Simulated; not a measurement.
# C2H6BFOSi: geometry optimisation

The task: find the minimum of C2H6BFOSi nearest to the start.

The runs use an electronic-structure code; RKS PBE-D4/def2-SVP.

## Step 1: Where the work starts

SMILES `C[Si]1(F)CBO1`, 12 atoms, charge 0, spin multiplicity 1.

Atoms are counted from 1 here; the program's logs count them from 0.

Bond lengths: C1–Si2 1.860 Å, C1–H7 1.109 Å, C1–H8 1.108 Å, C1–H9 1.109 Å, Si2–F3 1.639 Å, Si2–C4 1.868 Å, Si2–O6 1.741 Å, C4–B5 1.610 Å, C4–H10 1.110 Å, C4–H11 1.108 Å, B5–O6 1.382 Å, B5–H12 1.217 Å. Angles: Si2–C1–H7 110.7°, Si2–C1–H8 110.8°, Si2–C1–H9 110.1°, H7–C1–H8 108.6°, H7–C1–H9 108.1°, H8–C1–H9 108.5°, C1–Si2–F3 108.4°, C1–Si2–C4 124.0°, C1–Si2–O6 112.3°, F3–Si2–C4 116.3°, F3–Si2–O6 109.1°, C4–Si2–O6 83.4°, Si2–C4–B5 79.4°, Si2–C4–H10 114.9°, Si2–C4–H11 121.0°, B5–C4–H10 113.0°, B5–C4–H11 117.8°, H10–C4–H11 108.5° and more.

Geometry (Å):

```
C    -0.6766   -1.0746    1.4416
Si    0.4325    0.0637    0.4749
F     1.8092    0.2967    1.3326
C     0.6137    0.0178   -1.3837
B    -0.1915    1.3998   -1.1974
O    -0.3137    1.6058    0.1641
H    -0.1854   -2.0546    1.6066
H    -1.6309   -1.2441    0.9049
H    -0.9050   -0.6325    2.4328
H     1.6491    0.1659   -1.7557
H     0.1356   -0.7815   -1.9833
H    -0.6600    2.1826   -2.0034
```

## Step 2: Relaxation

File input.yaml:

```yaml
crystal:
  periodic: [false, false, false]
  atoms:
    - { symbol: C, position_ang: [-0.676606, -1.074643, 1.441634] }
    - { symbol: Si, position_ang: [0.432472, 0.063658, 0.474896] }
    - { symbol: F, position_ang: [1.809236, 0.296725, 1.332612] }
    - { symbol: C, position_ang: [0.613694, 0.0178, -1.383671] }
    - { symbol: B, position_ang: [-0.191531, 1.399759, -1.197434] }
    - { symbol: O, position_ang: [-0.31367, 1.605833, 0.164125] }
    - { symbol: H, position_ang: [-0.185372, -2.054636, 1.606645] }
    - { symbol: H, position_ang: [-1.630875, -1.244075, 0.904913] }
    - { symbol: H, position_ang: [-0.905041, -0.632508, 2.432771] }
    - { symbol: H, position_ang: [1.649085, 0.165887, -1.755717] }
    - { symbol: H, position_ang: [0.13556, -0.781473, -1.983336] }
    - { symbol: H, position_ang: [-0.659951, 2.182574, -2.003437] }
basis:
  gaussian: { orbitals: def2-SVP }
hamiltonian:
  xc: pbe
  dispersion: d4
output:
  forces: true
relax:
  f_tol: 0.003
  max_steps: 120
```

The run is started by

```
> dft run input.yaml --threads 1 --pin off --max-ram 2560MiB --backend cpu --events-out ev --progress --plain --runs-dir out
```

Output:

```text
Warning: RAYON_NUM_THREADS=1 ignored (pool sized by the plan → 1); use --threads N
The last accepted step is kept in <dir> (removed where the run ends without a failure and the disk answers)
Engine: dft, aarch64-unknown-linux-gnu
Functional definition: PBE
  parameter kappa = 0.804
  parameter beta = 0.06672455060314922
  exchange = pbe_x(kappa = kappa, mu = beta*pi^2/3)
  correlation = pbe_c(beta = beta)
1305 factors; their error is unknown
mean field evaluation 1: about -15457.1480 eV, gradient 8.3e1 eV
mean field evaluation 2: about -15432.0245 eV, gradient 1.3e2 eV
mean field evaluation 4: about -15472.4249 eV, gradient 7.1e0 eV
mean field evaluation 8: about -15472.5345 eV, gradient 2.1e-1 eV
mean field evaluation 16: about -15472.4647 eV, gradient 5.4e-4 eV
mean field -15472.46471593 eV, -568.6025906971 hartree, gradient 1.9e-5 eV, S^2 0.000000; 0 other end points of the search recorded, 0 dependent functions left out
the calculation of the forces begins
reference -15472.46475396 eV, -568.6025920948 hartree; 27, 27 occupied and 91, 91 virtual orbitals, 1305 factors
relax step   1: F+E_penalty+E_count = -15472.72412500 eV  Δ(F+E_penalty+E_count) = +0.000e0 eV  max|allowed force component| = 1.798e-2 eV/Å  Δτ_max = 0.0000 Å  (29 SCF iters, accepted)
these checks for a lower state are left out or cut short: starts, cluster_reference, orbital_swaps, neighbouring_geometries, increment
1305 factors; their error is unknown
mean field -15472.46476261 eV, -568.6025924126 hartree, gradient 1.2e-5 eV, S^2 0.000000; 0 other end points of the search recorded, 0 dependent functions left out
the calculation of the forces begins
reference -15472.46480064 eV, -568.6025938102 hartree; 27, 27 occupied and 91, 91 virtual orbitals, 1305 factors
relax step   2: F+E_penalty+E_count = -15472.72414905 eV  Δ(F+E_penalty+E_count) = -2.405e-5 eV  max|allowed force component| = 2.133e-2 eV/Å  Δτ_max = 0.0034 Å  (24 SCF iters, accepted)
these checks for a lower state are left out or cut short: starts, cluster_reference, orbital_swaps, neighbouring_geometries, increment
1305 factors; their error is unknown
mean field -15472.46479639 eV, -568.6025936542 hartree, gradient 7.0e-6 eV, S^2 0.000000; 0 other end points of the search recorded, 0 dependent functions left out
the calculation of the forces begins
reference -15472.46483443 eV, -568.6025950519 hartree; 27, 27 occupied and 91, 91 virtual orbitals, 1305 factors
relax step   3: F+E_penalty+E_count = -15472.72417519 eV  Δ(F+E_penalty+E_count) = -2.614e-5 eV  max|allowed force component| = 7.694e-3 eV/Å  Δτ_max = 0.0011 Å  (23 SCF iters, accepted)
these checks for a lower state are left out or cut short: starts, cluster_reference, orbital_swaps, neighbouring_geometries, increment
1305 factors; their error is unknown
mean field evaluation 32: about -15472.5326 eV, gradient 2.0e-1 eV
mean field -15472.46481123 eV, -568.6025941994 hartree, gradient 1.2e-5 eV, S^2 0.000000; 0 other end points of the search recorded, 0 dependent functions left out
the calculation of the forces begins
reference -15472.46484926 eV, -568.6025955971 hartree; 27, 27 occupied and 91, 91 virtual orbitals, 1305 factors
relax step   4: F+E_penalty+E_count = -15472.72418425 eV  Δ(F+E_penalty+E_count) = -9.058e-6 eV  max|allowed force component| = 7.875e-3 eV/Å  Δτ_max = 0.0019 Å  (24 SCF iters, accepted)
these checks for a lower state are left out or cut short: starts, cluster_reference, orbital_swaps, neighbouring_geometries, increment
1305 factors; their error is unknown
mean field -15472.46485720 eV, -568.6025958887 hartree, gradient 2.5e-5 eV, S^2 0.000000; 0 other end points of the search recorded, 0 dependent functions left out
the calculation of the forces begins
reference -15472.46489524 eV, -568.6025972865 hartree; 27, 27 occupied and 91, 91 virtual orbitals, 1305 factors
relax step   5: F+E_penalty+E_count = -15472.72419801 eV  Δ(F+E_penalty+E_count) = -1.376e-5 eV  max|allowed force component| = 3.281e-3 eV/Å  Δτ_max = 0.0038 Å  (23 SCF iters, accepted)
these checks for a lower state are left out or cut short: starts, cluster_reference, orbital_swaps, neighbouring_geometries, increment
1305 factors; their error is unknown
mean field -15472.46487827 eV, -568.6025966629 hartree, gradient 1.1e-5 eV, S^2 0.000000; 0 other end points of the search recorded, 0 dependent functions left out
the calculation of the forces begins
reference -15472.46491631 eV, -568.6025980608 hartree; 27, 27 occupied and 91, 91 virtual orbitals, 1305 factors
relax step   6: F+E_penalty+E_count = -15472.72420186 eV  Δ(F+E_penalty+E_count) = -3.855e-6 eV  max|allowed force component| = 2.723e-3 eV/Å  Δτ_max = 0.0019 Å  (23 SCF iters, accepted)
1305 factors; their error is unknown
mean field evaluation 64: about -15472.4649 eV, gradient 6.6e-3 eV
mean field -15472.46487827 eV, -568.6025966629 hartree, gradient 1.1e-5 eV, S^2 0.000000; 1 other end points of the search recorded, 0 dependent functions left out
the calculation of the forces begins
reference -15472.46491631 eV, -568.6025980608 hartree; 27, 27 occupied and 91, 91 virtual orbitals, 1305 factors
Total energy: -15472.72423990 eV, -568.6121280272 hartree
Atom 0 at    -0.675898    -1.076780     1.443837 Å, force    -0.000932     0.000211    -0.000737 eV/Å
Atom 1 at     0.429577     0.062762     0.474269 Å, force     0.000118     0.002001     0.000708 eV/Å
Atom 2 at     1.807979     0.297951     1.328741 Å, force    -0.001996     0.000678    -0.000899 eV/Å
Atom 3 at     0.613044     0.018960    -1.384506 Å, force     0.000911    -0.000449     0.000156 eV/Å
Atom 4 at    -0.189165     1.402524    -1.198647 Å, force     0.000057     0.001824     0.001874 eV/Å
Atom 5 at    -0.319764     1.604239     0.162842 Å, force     0.002084    -0.002723    -0.000589 eV/Å
Atom 6 at    -0.182841    -2.055348     1.611745 Å, force     0.000578    -0.000521     0.000199 eV/Å
Atom 7 at    -1.629727    -1.249584     0.907193 Å, force     0.000443    -0.000364     0.000356 eV/Å
Atom 8 at    -0.905612    -0.631995     2.433369 Å, force    -0.000414    -0.000010     0.000412 eV/Å
Atom 9 at     1.649595     0.162516    -1.754437 Å, force     0.000391    -0.000452    -0.000744 eV/Å
Atom 10 at     0.132540    -0.777869    -1.985212 Å, force    -0.000619    -0.000905    -0.000237 eV/Å
Atom 11 at    -0.652727     2.187525    -2.005194 Å, force    -0.000622     0.000711    -0.000499 eV/Å
Dipole moment:    -0.145622    -0.479115    -0.064732 e Å
```

Wall time 57 s (1 thread of Arm Neoverse N1, shared host); peak memory 0.18 GiB.

Energy and force along the way:

```
step  energy from step 1 (eV)  largest force component (eV/Å)
   1                   0.0000                          0.0180
   2                   0.0000                          0.0213
   3                   0.0000                          0.0077
   4                  -0.0001                          0.0079
   5                  -0.0001                          0.0033
   6                  -0.0001                          0.0027
```

Bonds that changed most:

```
  bond  before (Å)  after (Å)  change (Å)
Si2–O6       1.741      1.742      +0.001
Si2–C4       1.868      1.868      +0.000
C4–H10       1.110      1.110      -0.000
C4–H11       1.108      1.108      -0.000
 C4–B5       1.610      1.610      -0.000
 C1–H9       1.109      1.109      -0.000
 C1–H8       1.108      1.108      +0.000
B5–H12       1.217      1.217      -0.000
```

## Step 3: Summary of results

| quantity | value |
| --- | --- |
| energy gained | 0.0001 eV |
| root mean square move | 0.005 Å |
| dipole moment | 2.43 D |

What this shows: Bond lengths: C1–Si2 1.860 Å, C1–H7 1.109 Å, C1–H8 1.108 Å, C1–H9 1.109 Å, Si2–F3 1.639 Å, Si2–C4 1.868 Å, Si2–O6 1.742 Å, C4–B5 1.610 Å, C4–H10 1.110 Å, C4–H11 1.108 Å, B5–O6 1.383 Å, B5–H12 1.217 Å. Angles: Si2–C1–H7 110.8°, Si2–C1–H8 110.8°, Si2–C1–H9 110.0°, H7–C1–H8 108.6°, H7–C1–H9 108.1°, H8–C1–H9 108.4°, C1–Si2–F3 108.4°, C1–Si2–C4 124.2°, C1–Si2–O6 112.3°, F3–Si2–C4 116.1°, F3–Si2–O6 109.1°, C4–Si2–O6 83.4°, Si2–C4–B5 79.4°, Si2–C4–H10 114.9°, Si2–C4–H11 120.9°, B5–C4–H10 113.1°, B5–C4–H11 117.7°, H10–C4–H11 108.5° and more. No frequencies were computed here.
